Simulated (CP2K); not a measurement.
# GeH4O2 (SMILES [OH][GeH2][OH]): PBE/TZV2P-MOLOPT-PBE-GTH (core potential)

Aim: the energy change on altering one bond length of GeH4O2 at PBE/TZV2P-MOLOPT-PBE-GTH (core potential), from 2 runs. 

The results are computed with CP2K 2026.2.

## Step 1: Starting point

GeH4O2: 7 atoms, total charge 0, spin state singlet. As SMILES, `[OH][GeH2][OH]`. The shape is that of a PBE0-D4/def2-TZVP optimisation. This is one conformer, not always the lowest.

Bond lengths: O1–Ge2 1.776 Å, Ge2–O3 1.773 Å, O1–H4 0.959 Å, Ge2–H5 1.543 Å, Ge2–H6 1.525 Å, O3–H7 0.959 Å. Angles: O1–Ge2–O3 110.8°, O1–Ge2–H5 108.6°, O1–Ge2–H6 106.6°, O3–Ge2–H5 109.7°, O3–Ge2–H6 104.9°, Ge2–O1–H4 113.3°, Ge2–O3–H7 113.6°, H5–Ge2–H6 116.1°.

## Step 2: A single-point energy at PBE/TZV2P-MOLOPT-PBE-GTH (core potential)

File calc.inp:

```
&GLOBAL
 PROJECT calc
 RUN_TYPE ENERGY
 PRINT_LEVEL MEDIUM
&END

&FORCE_EVAL
 METHOD Quickstep
 &DFT
  BASIS_SET_FILE_NAME BASIS_MOLOPT_UZH
  POTENTIAL_FILE_NAME POTENTIAL_UZH
  CHARGE 0
  MULTIPLICITY 1
  # Quickstep
  &QS
   METHOD GPW
   EPS_DEFAULT 1.0E-10
  &END
  # plane-wave cutoff in Ry
  &MGRID
   CUTOFF 400
   REL_CUTOFF 50
   NGRIDS 4
  &END
  # no periodic images
  &POISSON
   PERIODIC NONE
   POISSON_SOLVER MULTIPOLE
  &END
  &SCF
   SCF_GUESS ATOMIC
   EPS_SCF 1.0E-06
   MAX_SCF 150
   ADDED_MOS 10
   &DIAGONALIZATION
    ALGORITHM STANDARD
   &END
   &MIXING
    METHOD BROYDEN_MIXING
    ALPHA 0.3
    NBUFFER 8
   &END
  &END
  # exchange and correlation
  &XC
   &XC_FUNCTIONAL PBE
   &END
  &END
  # extra output
  &PRINT
   &MOMENTS
    PERIODIC F
    REFERENCE COM
    MAX_MOMENT 1
   &END
   &MO ON
    ENERGIES T
    OCCUPATION_NUMBERS T
    NDIGITS 6
    &EACH
     QS_SCF 0
    &END
    ADD_LAST NUMERIC
   &END
   &HIRSHFELD OFF
   &END
  &END
 &END
 &SUBSYS
  # box in angstrom
  &CELL
   ABC [angstrom] 10.3 9.6 9.9
   PERIODIC NONE
  &END
  &COORD
   SCALED T
   O    0.35566505   0.43972396   0.45136364
   Ge   0.50273301   0.52232812   0.49976768
   O    0.63126699   0.39983854   0.50939394
   H    0.34172330   0.43944271   0.35558586
   H    0.53573301   0.63519271   0.39427273
   H    0.48370388   0.57296354   0.64441414
   H    0.65827670   0.36480729   0.42309091
  &END
  &KIND O
   BASIS_SET TZV2P-MOLOPT-PBE-GTH-q6
   POTENTIAL GTH-PBE-q6
  &END
  &KIND Ge
   BASIS_SET TZV2P-MOLOPT-PBE-GTH-q4
   POTENTIAL GTH-PBE-q4
  &END
  &KIND H
   BASIS_SET TZV2P-MOLOPT-PBE-GTH-q1
   POTENTIAL GTH-PBE-q1
  &END
 &END
&END
```

Command:

```bash
OMP_NUM_THREADS=1 cp2k.psmp calc.inp > calc.out
```

What it wrote:

```text
CP2K| version string:                                       CP2K version 2026.2
[...]
 GLOBAL| Method name                                                        CP2K
[...]
 GLOBAL| Run type                                                         ENERGY
[...]
 DFT| Spin restricted Kohn-Sham (RKS) calculation                            RKS
 DFT| Multiplicity                                                             1
[...]
 DFT| Charge                                                                   0
[...]
 FUNCTIONAL| PBE:
 QS| Method:                                                                 GPW
[...]
 QS| Density cutoff [a.u.]:                                                200.0
[...]
 QS| Relative density cutoff [a.u.]:                                        25.0
[...]
                             - Atoms:                                          7
[...]
                             - Spherical basis functions:                    143
[...]
 Number of electrons:                                                         20
[...]
     1 NoMix/Diag. 0.30E+00    0.9     1.23692759       -37.9992366335 -3.80E+01
[...]
    22 Broy./Diag. 0.30E+00    1.1     0.00000096       -38.3506686342  6.97E-07
  *** SCF run converged in    22 steps ***
[...]
  Overlap energy of the core charge distribution:               0.00000167461664
  Self energy of the core charge distribution:                -97.06005670119976
  Core Hamiltonian energy:                                     27.72614498934667
  Hartree energy:                                              40.60408499645492
  Exchange-correlation energy:                                 -9.62084359344216
  Total energy:                                               -38.35066863422369
[...]
                     Mulliken Population Analysis
 #  Atom  Element  Kind  Atomic population                           Net charge
       1     O        1          6.509822                             -0.509822
       2     Ge       2          2.944944                              1.055056
       3     O        1          6.509206                             -0.509206
       4     H        3          0.896029                              0.103971
       5     H        3          1.130106                             -0.130106
       6     H        3          1.108541                             -0.108541
       7     H        3          0.901352                              0.098648
 # Total charge                             20.000000                 -0.000000
[...]
  Dipole moment [Debye]
    X=  0.3085044E+00 Y=  0.1000092E+01 Z= -0.2159229E+01  Total=      2.3995055
 ENERGY| Total FORCE_EVAL ( QS ) energy [hartree]            -38.350668634223695
[...]
```

It took 25 s on 1 thread of Arm Neoverse V2, shared host; peak memory 1.3 GiB.

## Step 3: The distorted shape at the same level

File run.inp:

```
&GLOBAL
 PROJECT run
 RUN_TYPE ENERGY
 PRINT_LEVEL MEDIUM
&END
&FORCE_EVAL
 METHOD QS
 &DFT
  BASIS_SET_FILE_NAME BASIS_MOLOPT_UZH
  POTENTIAL_FILE_NAME POTENTIAL_UZH
  CHARGE 0
  MULTIPLICITY 1
  &QS
   METHOD GPW
   EPS_DEFAULT 1.0E-10
  &END
  &MGRID
   CUTOFF 400
   REL_CUTOFF 50
   NGRIDS 4
  &END
  &POISSON
   PERIODIC NONE
   POISSON_SOLVER MULTIPOLE
  &END
  &SCF
   SCF_GUESS ATOMIC
   EPS_SCF 1.0E-06
   MAX_SCF 30
   &OT ON
    MINIMIZER CG
    PRECONDITIONER FULL_ALL
   &END
   &OUTER_SCF
    EPS_SCF 1.0E-06
    MAX_SCF 8
   &END
  &END
  &XC
   &XC_FUNCTIONAL PBE
   &END
  &END
  &PRINT
   &MOMENTS
    PERIODIC F
    REFERENCE COM
    MAX_MOMENT 1
   &END
   &MO_CUBES
    NLUMO 5
    NHOMO -1
    WRITE_CUBE F
   &END
   &HIRSHFELD OFF
   &END
  &END
 &END
 &SUBSYS
  &CELL
   ABC [angstrom] 10.4 9.6 10.6
   PERIODIC NONE
  &END
  &COORD
   O     -1.376424    -0.413840     0.584632
   Ge     0.138376     0.379160     1.063832
   O      1.462276    -0.796740     1.159132
   H     -1.634900    -0.418700    -1.122100
   H      0.478276     1.462660     0.019432
   H     -0.057624     0.865260     2.495832
   H      1.740476    -1.133040     0.304732
  &END
  &TOPOLOGY
   &CENTER_COORDINATES
   &END
  &END
  &KIND O
   BASIS_SET TZV2P-MOLOPT-PBE-GTH-q6
   POTENTIAL GTH-PBE-q6
  &END
  &KIND Ge
   BASIS_SET TZV2P-MOLOPT-PBE-GTH-q4
   POTENTIAL GTH-PBE-q4
  &END
  &KIND H
   BASIS_SET TZV2P-MOLOPT-PBE-GTH-q1
   POTENTIAL GTH-PBE-q1
  &END
 &END
&END
```

Command:

```bash
OMP_NUM_THREADS=1 cp2k.psmp -i run.inp > run.out 2>&1
```

What it wrote, shortened:

```text
CP2K| version string:                                       CP2K version 2026.2
[...]
 GLOBAL| Method name                                                        CP2K
[...]
 GLOBAL| Run type                                                         ENERGY
[...]
 DFT| Spin restricted Kohn-Sham (RKS) calculation                            RKS
 DFT| Multiplicity                                                             1
[...]
 DFT| Charge                                                                   0
[...]
 FUNCTIONAL| PBE:
 QS| Method:                                                                 GPW
[...]
 QS| Density cutoff [a.u.]:                                                200.0
[...]
 QS| Relative density cutoff [a.u.]:                                        25.0
[...]
                             - Atoms:                                          7
[...]
                             - Spherical basis functions:                    143
[...]
 Number of electrons:                                                         20
[...]
     1 OT CG       0.15E+00    0.9     0.25028433       -35.2060344909 -3.52E+01
[...]
    13 OT CG       0.64E-01    0.9     0.00000083       -38.2190084930 -4.21E-10
  *** SCF run converged in    13 steps ***
[...]
  Overlap energy of the core charge distribution:               0.00000164154769
  Self energy of the core charge distribution:                -97.06005670119976
  Core Hamiltonian energy:                                     27.26001681338266
  Hartree energy:                                              41.01060976288373
  Exchange-correlation energy:                                 -9.42958000960962
  Total energy:                                               -38.21900849299531
[...]
                     Mulliken Population Analysis
 #  Atom  Element  Kind  Atomic population                           Net charge
       1     O        1          6.660648                             -0.660648
       2     Ge       2          2.914550                              1.085450
       3     O        1          6.507691                             -0.507691
       4     H        3          0.776119                              0.223881
[...]
  Dipole moment [Debye]
    X=  0.2473443E+00 Y=  0.1002578E+01 Z= -0.2393891E+01  Total=      2.6071164
[...]
 HOMO - LUMO gap [eV] :    2.061003
 ENERGY| Total FORCE_EVAL ( QS ) energy [hartree]            -38.219008492995307
[...]
```

Run time: 66 s. Hardware: 1 thread of Arm Neoverse V2, shared host; peak memory 0.8 GiB.

## Step 4: Outcome

Level: PBE/TZV2P-MOLOPT-PBE-GTH (core potential).

| quantity | value |
| --- | --- |
| first shape: total energy | -38.35067 Eh |
| first shape: dipole moment | 2.40 D |
| first shape: HOMO energy | -7.08 eV |
| first shape: LUMO energy | -0.64 eV |
| first shape: HOMO–LUMO gap | 6.44 eV |
| distorted shape: total energy | -38.21901 Eh |
| distorted shape: dipole moment | 2.61 D |
| distorted shape: HOMO energy | -6.84 eV |
| distorted shape: LUMO energy | -4.78 eV |
| distorted shape: HOMO–LUMO gap | 2.06 eV |
| energy change with the O1–H4 bond stretched from 0.959 to 1.726 Å | 3.583 eV |

What this shows: One bond (distorted shape) is far stretched, which a spin-restricted single reference describes badly; a broken-symmetry solution may lie lower. With the O1–H4 bond stretched from 0.959 to 1.726 Å the energy rises by 3.58 eV (83 kcal/mol). The first shape isn't relaxed at this level, so the change isn't measured from a minimum. A restricted reference can't describe the breaking bond well at this length.
